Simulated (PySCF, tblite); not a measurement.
# C₂H₄F₄GaO−: geometry, infrared bands and NMR shifts

Aim: predict the infrared bands and NMR shifts of C₂H₄F₄GaO− (`C[O][Ga-]([F])([F])[CH](F)F`).

Computed with tblite 0.8.0 and PySCF 2.14.0, with density-fitted response routines of our own, on a single molecule in the gas phase. Atoms count from 0, in the outputs and in this text.

**1. Starting geometry**

12 atoms, charge -1, multiplicity 1; geometry from: force field or distance geometry start.

Bonds of the start (Å): C0–O1 1.39, O1–Ga2 1.86, Ga2–F3 1.79, Ga2–F4 1.79, Ga2–C5 2.00, C5–F6 1.38, C5–F7 1.39, C0–H8 1.11, C0–H9 1.11, C0–H10 1.11, C5–H11 1.10.

**2. Optimising the geometry with GFN2-xTB**

What the job is given:

```
{"job": {"kind": "relax", "xc": "GFN2-xTB", "basis": "xTB"}, "charge": -1, "multiplicity": 1}
C     -1.870000     0.287200    -0.011500
O     -1.093100    -0.028200     1.092800
Ga     0.493400    -0.822700     0.533400
F      0.118200    -2.174800    -0.582400
F      1.384000    -1.437700     1.956600
C      1.604200     0.529000    -0.429100
F      1.556800     1.737700     0.243300
F      2.923000     0.091500    -0.471800
H     -2.812100     0.758200     0.347400
H     -2.159800    -0.624100    -0.577700
H     -1.365200     1.021200    -0.670300
H      1.221700     0.662100    -1.456700
```

Run with:

```console
$ OMP_NUM_THREADS=1 python probes_run.py task.json out
```

The driver reads the jobs from task.json and runs them one after another.

The program printed:

```text
step      E/eV     max force
  0    -841.49859    1.317
  1    -841.56434    0.998
  2    -841.65362    0.512
  3    -841.66769    0.418
  4    -841.67945    0.325
  5    -841.68613    0.316
  6    -841.69451    0.279
  7    -841.69883    0.221
  8    -841.70221    0.191
  9    -841.70566    0.187
 10    -841.70951    0.196
 11    -841.71283    0.165
 12    -841.71548    0.201
 13    -841.71804    0.174
 14    -841.72091    0.177
 15    -841.72373    0.178
 16    -841.72650    0.242
 17    -841.72949    0.258
 18    -841.73265    0.216
 19    -841.73566    0.168
 20    -841.73812    0.118
 21    -841.74035    0.164
 22    -841.74311    0.207
 23    -841.74688    0.217
 24    -841.75115    0.193
 25    -841.75473    0.149
 26    -841.75717    0.136
 27    -841.75912    0.151
 28    -841.76122    0.172
 29    -841.76337    0.188
 30    -841.76536    0.177
 31    -841.76700    0.125
 32    -841.76816    0.089
 33    -841.76884    0.069
 34    -841.76932    0.077
 35    -841.76991    0.086
 36    -841.77078    0.094
 37    -841.77205    0.100
 38    -841.77372    0.121
 39    -841.77583    0.152
 40    -841.77861    0.175
 41    -841.78134    0.186
 42    -841.78324    0.121
 43    -841.78404    0.068
 44    -841.78446    0.061
 45    -841.78492    0.077
 46    -841.78588    0.099
 47    -841.78656    0.073
 48    -841.78715    0.069
 49    -841.78759    0.063
 50    -841.78810    0.047
 51    -841.78851    0.043
 52    -841.78872    0.033
 53    -841.78881    0.025
 54    -841.78891    0.028
 55    -841.78904    0.027
 56    -841.78921    0.030
 57    -841.78940    0.045
 58    -841.78964    0.051
 59    -841.79002    0.055
 60    -841.79068    0.059
 61    -841.79147    0.059
 62    -841.79203    0.048
 63    -841.79230    0.047
 64    -841.79250    0.044
 65    -841.79274    0.045
 66    -841.79333    0.058
 67    -841.79424    0.111
 68    -841.79563    0.153
 69    -841.79735    0.158
 70    -841.79948    0.164
 71    -841.80124    0.125
 72    -841.79712    0.427
 73    -841.80325    0.107
 74    -841.80415    0.089
 75    -841.80499    0.282
 76    -841.80649    0.058
 77    -841.80701    0.073
 78    -841.80765    0.302
 79    -841.80930    0.093
 80    -841.81045    0.076
 81    -841.80714    0.531
 82    -841.81313    0.087
 83    -841.81440    0.032
 84    -841.80272    0.628
 85    -841.81533    0.033
 86    -841.81604    0.031
 87    -841.80579    0.581
 88    -841.81693    0.034
 89    -841.81758    0.037
 90    -841.80628    0.604
 91    -841.81836    0.036
 92    -841.81892    0.042
 93    -841.81476    0.427
 94    -841.81980    0.043
 95    -841.82029    0.054
 96    -841.82011    0.236
 97    -841.82117    0.066
 98    -841.82147    0.071
 99    -841.82205    0.144
100    -841.82259    0.066
101    -841.82301    0.031
102    -841.82349    0.041
103    -841.82374    0.042
104    -841.82397    0.045
105    -841.82428    0.052
106    -841.82485    0.058
107    -841.82530    0.050
108    -841.82580    0.040
109    -841.82639    0.049
110    -841.82645    0.076
111    -841.82677    0.037
112    -841.82690    0.042
113    -841.82699    0.048
114    -841.82716    0.053
115    -841.82731    0.038
116    -841.82742    0.023
117    -841.82748    0.017
118    -841.82754    0.017
119    -841.82762    0.023
120    -841.82777    0.039
121    -841.82801    0.053
122    -841.82837    0.062
123    -841.82879    0.109
124    -841.82924    0.072
125    -841.83010    0.077
126    -841.83113    0.097
127    -841.83169    0.055
128    -841.83177    0.225
129    -841.83298    0.036
130    -841.83338    0.044
131    -841.83328    0.183
132    -841.83399    0.050
133    -841.83423    0.046
134    -841.83421    0.217
135    -841.83516    0.030
136    -841.83547    0.025
137    -841.83545    0.163
138    -841.83606    0.030
139    -841.83624    0.032
140    -841.83656    0.095
141    -841.83685    0.032
142    -841.83704    0.030
143    -841.83741    0.048
144    -841.83762    0.055
145    -841.83789    0.045
146    -841.83807    0.037
147    -841.83821    0.026
148    -841.83828    0.019
149    -841.83831    0.022
150    -841.83832    0.017
151    -841.83835    0.007
```

Hardware: 1 thread of Intel Xeon at 2.50GHz, shared host.

Along the way: (not every step is listed)

```
step  energy from step 0 (eV)  largest force (eV/Å)
   0                   0.0000                1.3170
   1                  -0.0657                0.9984
   2                  -0.1550                0.5123
   3                  -0.1691                0.4178
   4                  -0.1809                0.3246
   5                  -0.1875                0.3159
   6                  -0.1959                0.2793
   7                  -0.2002                0.2210
   8                  -0.2036                0.1912
  21                  -0.2418                0.1636
  34                  -0.2707                0.0769
  47                  -0.2880                0.0728
  60                  -0.2921                0.0587
  73                  -0.3047                0.1070
  86                  -0.3175                0.0313
  99                  -0.3235                0.1437
 112                  -0.3283                0.0424
 125                  -0.3315                0.0766
 138                  -0.3375                0.0302
 146                  -0.3395                0.0374
 147                  -0.3396                0.0260
 148                  -0.3397                0.0191
 149                  -0.3397                0.0220
 150                  -0.3397                0.0168
 151                  -0.3398                0.0066
```

Close pairs (by a distance rule), those that changed most:

| bond | before (Å) | after (Å) | change (Å) |
| --- | --- | --- | --- |
| Ga2–C5 | 1.997 | 2.069 | +0.072 |
| O1–Ga2 | 1.860 | 1.789 | -0.072 |
| Ga2–F3 | 1.793 | 1.816 | +0.024 |
| C5–F7 | 1.390 | 1.374 | -0.016 |
| C0–H9 | 1.111 | 1.096 | -0.015 |
| C0–H8 | 1.113 | 1.099 | -0.014 |
| C0–O1 | 1.387 | 1.398 | +0.012 |
| C0–H10 | 1.108 | 1.097 | -0.011 |

The final coordinates are the input of the step that follows.

**3. Vibrational analysis with GFN2-xTB**

What the job is given:

```
{"job": {"kind": "ir", "xc": "GFN2-xTB", "basis": "xTB"}, "charge": -1, "multiplicity": 1}
C     -2.135001     0.429890     0.258832
O     -1.061332    -0.247930     0.843976
Ga     0.502361    -0.916365     0.289611
F      0.327114    -2.135178    -1.045651
F      1.169648    -1.700032     1.742617
C      1.917912     0.375982    -0.489067
F      1.355487     1.244861    -1.399412
F      2.487829     1.194420     0.455655
H     -2.944166     0.491263     1.000150
H     -2.517888    -0.088050    -0.628084
H     -1.859127     1.449317    -0.037231
H      2.758361    -0.098865    -1.017422
```

The program printed:

```text
mode    cm-1     km/mol
  1      12.2      1.91
  2      30.6      3.71
  3      54.2      1.26
  4      64.3      1.63
  5      74.9      2.11
  6     106.8      5.14
  7     126.1     12.45
  8     161.0     32.67
  9     172.0      4.73
 10     220.5     27.33
 11     231.1     42.01
 12     370.5     67.51
 13     402.0     97.88
 14     423.9     96.77
 15     464.2     20.71
 16     498.9     16.72
 17     946.4    159.75
 18    1040.6     75.31
 19    1078.1    193.78
 20    1141.0      0.36
 21    1153.5     11.75
 22    1220.8     60.09
 23    1275.5      3.13
 24    1418.7     12.16
 25    1492.7      0.10
 26    1500.0      0.29
 27    2860.0     74.59
 28    2866.6     96.61
 29    2878.9     74.80
 30    2905.0     71.16
```

Which atoms move in the most intense modes:

| cm⁻¹ | km/mol | atoms |
| --- | --- | --- |
| 402 | 97.9 | F3 33 %, Ga2 27 %, O1 26 % |
| 424 | 96.8 | F4 67 %, Ga2 27 % |
| 946 | 159.8 | C5 62 %, F6 21 %, F7 15 % |
| 1041 | 75.3 | C5 53 %, F7 21 %, F6 15 % |
| 1078 | 193.8 | O1 46 %, C0 45 % |
| 2860 | 74.6 | H11 93 % |
| 2867 | 96.6 | H8 81 % |
| 2879 | 74.8 | H10 51 %, H9 39 % |

**4. Nuclear shieldings: PBE0/pcSseg-1**

Settings changed since step 3:

```diff
@@ -1,2 +1,2 @@
-{"job": {"kind": "ir", "xc": "GFN2-xTB", "basis": "xTB"}, "charge": -1, "multiplicity": 1}
+{"job": {"kind": "nmr", "xc": "PBE0", "basis": "pcSseg-1"}, "charge": -1, "multiplicity": 1}
 C     -2.135001     0.429890     0.258832
```

Level: GIAO PBE0/pcSseg-1 NMR shielding, non-relativistic, gas phase.

The program printed:

```text
coarse grid: 54048 points
cycle   1  E = -2476.8684576965  dE =  1.382e-02  |g| = 1.572e+00  |ddm| = 3.207e+00
cycle   2  E = -2476.2592193469  dE =  6.092e-01  |g| = 2.507e+00  |ddm| = 2.446e+00
cycle   3  E = -2477.1942507356  dE = -9.350e-01  |g| = 1.871e-01  |ddm| = 1.726e+00
cycle   4  E = -2477.1987276708  dE = -4.477e-03  |g| = 1.019e-01  |ddm| = 1.703e-01
cycle   5  E = -2477.2000862033  dE = -1.359e-03  |g| = 2.485e-02  |ddm| = 7.446e-02
cycle   6  E = -2477.2001832891  dE = -9.709e-05  |g| = 7.955e-03  |ddm| = 1.930e-02
cycle   7  E = -2477.2001921803  dE = -8.891e-06  |g| = 9.608e-04  |ddm| = 5.241e-03
final grid: 114824 points
cycle   8  E = -2477.2001845028  dE = -1.350e-07  |g| = 1.121e-03  |ddm| = 1.801e-03
cycle   9  E = -2477.2001843799  dE =  1.229e-07  |g| = 1.477e-03  |ddm| = 1.414e-03
cycle  10  E = -2477.2001846709  dE = -2.910e-07  |g| = 1.232e-04  |ddm| = 7.822e-04
cycle  11  E = -2477.2001846730  dE = -2.136e-09  |g| = 3.071e-05  |ddm| = 8.640e-05
cycle  12  E = -2477.2001846731  dE = -8.413e-11  |g| = 4.275e-06  |ddm| = 1.633e-05
converged SCF energy = -2477.2001846731

GIAO shielding tensors (ppm)
atom      isotropic    diamagn.    paramagn.     s11        s22        s33       span
  0 C      129.147     239.993    -110.845     99.542    104.387    183.512     83.970
  1 O      344.138     401.747     -57.609    288.153    356.858    387.402     99.249
  2 Ga    1608.637    2639.722   -1031.085   1566.639   1583.737   1675.536    108.897
  3 F      387.391     479.793     -92.402    350.967    371.413    439.794     88.827
  4 F      396.668     478.479     -81.812    355.361    391.151    443.490     88.130
  5 C       47.323     247.670    -200.346     17.978     57.400     66.592     48.613
  6 F      332.760     477.345    -144.585    187.403    332.254    478.622    291.219
  7 F      326.895     475.580    -148.686    184.634    321.038    475.012    290.378
  8 H       27.830      28.000      -0.171     23.083     25.226     35.181     12.098
  9 H       27.602      29.048      -1.445     22.947     25.167     34.694     11.747
 10 H       27.581      29.735      -2.153     22.659     25.581     34.504     11.845
 11 H       25.506      28.930      -3.425     23.387     25.452     27.678      4.290
```

Run time: 2.2 min. Hardware: 1 thread of Intel Xeon at 2.50GHz, shared host; peak memory 0.77 GiB.

Shifts follow as δ = σ(reference) − σ, with reference shieldings (ppm) from runs at the same level and on the same kind of geometry: 1H TMS 31.72, 13C TMS 186.9, 19F CFCl3 170.9, 17O H2O 336.1. The references are single molecules in the gas phase, so shifts against H2O, NH3, PH3, H3PO4 or CFCl3 are not on the usual liquid scales and can be off by tens of ppm. Atoms listed in one row are averaged.

```
      atoms                                 environment  σ (ppm)  δ (ppm)
         C5                 sp3 CH bonded to 2 F and Ga     47.3    139.6
         C0                   methyl carbon bonded to O    129.1     57.8
        H11  hydrogen on an sp3 CH bonded to 2 F and Ga    25.51     6.21
H8, H9, H10     hydrogen on a methyl carbon bonded to O    27.67     4.05
         O1                      oxygen bonded to C, Ga    344.1     -8.1
        Ga2                      Ga bonded to C, 2 F, O     1609        –
     F6, F7                     fluorine of a CF2 group    329.8   -158.9
     F3, F4                       fluorine bonded to Ga    392.0   -221.1
```

Charges from the same density, by scheme (e):

```csv
atoms,Mulliken,IAO,Hirshfeld,ESP fit
C0,0.04,-0.17,-0.06,0.02
O1,-0.77,-0.64,-0.33,-0.54
Ga2,1.21,1.14,0.43,0.93
"F3, F4",-0.58,-0.60,-0.39,-0.54
C5,0.15,0.12,0.00,-0.07
"F6, F7",-0.35,-0.33,-0.16,-0.21
```

Mayer bond orders: C0–O1 0.99, O1–Ga2 0.70, Ga2–F3 0.70, Ga2–F4 0.74, Ga2–C5 0.62, C5–F6 0.85, C5–F7 0.86.

The fields below are evaluated on a grid from the run's orbitals.

Frontier orbitals at PBE0/pcSseg-1, with the share of their density that lies nearest to each atom:

```
orbital  energy (eV)                                   lies on
   HOMO        -2.74   O1 34 %; C5 24 %; F6, F7 about 7 % each
   LUMO         5.22  H9, H10 about 19 % each; H8 16 %; O1 8 %
```

ELF in a plane through or near 4 of the atoms.

Ten even steps from '0' (0.00) to '9' (1.00):
```
0000000000000000000000000000
0000000000000000000000000000
0000000000000000000000000000
0000000000010000000000000000
0000000001221000000000000000
0000000001222000000000000000
0000000000111101453000000000
0000000000136513775000000000
0000011125245617874235530000
0000366658812117776478871000
0000468843883124353478871000
0000135735441000167545430000
0000000124531000599960000000
0000000014774100899980000000
0000000025763000399840000000
0000000013321000012100000000
0000000000000000000000000000
0000000000000000000000000000
0000000000000000000000000000
0000000000000000000000000000
```
The map spans 11.4 Å across and 9.6 Å up, centred on the molecule. Atoms in the plane (x, y in Å): C0 (2.2, -0.3), Ga2 (-0.5, 1.0), C5 (-1.9, -0.6), H10 (1.9, -1.3).

log10 of the density (e/Å³) in the same plane.

Values, 10 rows by 14 columns:
```
-4.0 -4.0 -4.0 -4.0 -4.0 -4.0 -4.0 -4.0 -4.0 -4.0 -4.0 -4.0 -4.0 -4.0
-4.0 -4.0 -4.0 -4.0 -3.8 -2.8 -2.8 -3.2 -3.8 -4.0 -4.0 -4.0 -4.0 -4.0
-4.0 -4.0 -4.0 -3.8 -2.3 -1.2 -1.2 -1.9 -2.6 -3.2 -4.0 -4.0 -4.0 -4.0
-4.0 -4.0 -3.8 -3.0 -1.9 -0.8 -0.1 -0.7 -1.0 -1.4 -2.4 -2.9 -3.6 -4.0
-4.0 -3.7 -2.5 -1.7 -1.1 -0.4  1.8  0.1  0.5 -0.2 -0.8 -1.5 -2.5 -3.8
-4.0 -3.2 -1.7 -0.6  0.2  0.2 -0.7 -0.9 -0.4  0.8  0.1 -0.9 -2.1 -3.6
-4.0 -3.5 -2.2 -1.3 -0.4  0.1 -0.9 -2.0 -1.1  0.2 -0.7 -2.0 -2.9 -4.0
-4.0 -4.0 -3.3 -2.5 -1.2 -0.5 -1.2 -2.5 -2.1 -1.4 -1.9 -3.0 -4.0 -4.0
-4.0 -4.0 -4.0 -4.0 -3.1 -2.5 -3.2 -4.0 -3.5 -3.2 -3.5 -4.0 -4.0 -4.0
-4.0 -4.0 -4.0 -4.0 -4.0 -4.0 -4.0 -4.0 -4.0 -4.0 -4.0 -4.0 -4.0 -4.0
```
The map spans 11.4 Å across and 9.6 Å up, centred on the molecule. Atoms in the plane (x, y in Å): C0 (2.2, -0.3), Ga2 (-0.5, 1.0), C5 (-1.9, -0.6), H10 (1.9, -1.3).

On the surface of density 0.002 e/bohr³ the electrostatic potential runs from -5.68 V near F4 to -2.59 V near H8.

**5. What came out**

```
                                                                 quantity                  value
                                strongest single infrared mode (GFN2-xTB)  1078 cm⁻¹, 194 km/mol
                                             zero-point energy (GFN2-xTB)          38.9 kcal/mol
                                   13C shifts against TMS (PBE0/pcSseg-1)        139.6, 57.8 ppm
   1H shifts against TMS (PBE0/pcSseg-1, means over atoms taken as alike)         6.21, 4.05 ppm
                                   17O shifts against H2O (PBE0/pcSseg-1)               -8.1 ppm
19F shifts against CFCl3 (PBE0/pcSseg-1, means over atoms taken as alike)     -158.9, -221.1 ppm
                                         shieldings of Ga (PBE0/pcSseg-1)         Ga2 1608.6 ppm
```

The optimisation took 151 steps and gained 0.340 eV; among the close pairs (by a distance rule), Ga2–C5 changed most, from 1.997 to 2.069 Å. All 30 modes are real, so the xTB geometry is a minimum. The strongest single mode, at 1078 cm⁻¹, moves mainly O1 and C0. Unscaled tight-binding wavenumbers are off by several per cent, some by more. Its intensities can rank the bands wrongly. The most deshielded hydrogen is H11 (hydrogen on an sp3 CH bonded to 2 F and Ga), at 6.21 ppm: its carbon carries F, hence the downfield position. At PBE0/pcSseg-1: The widest tensor belongs to F6, F7: span 291 ppm, with a paramagnetic part of -147 ppm. Spin-orbit coupling is left out, which matters for shieldings and couplings at and beside the heavy atoms.
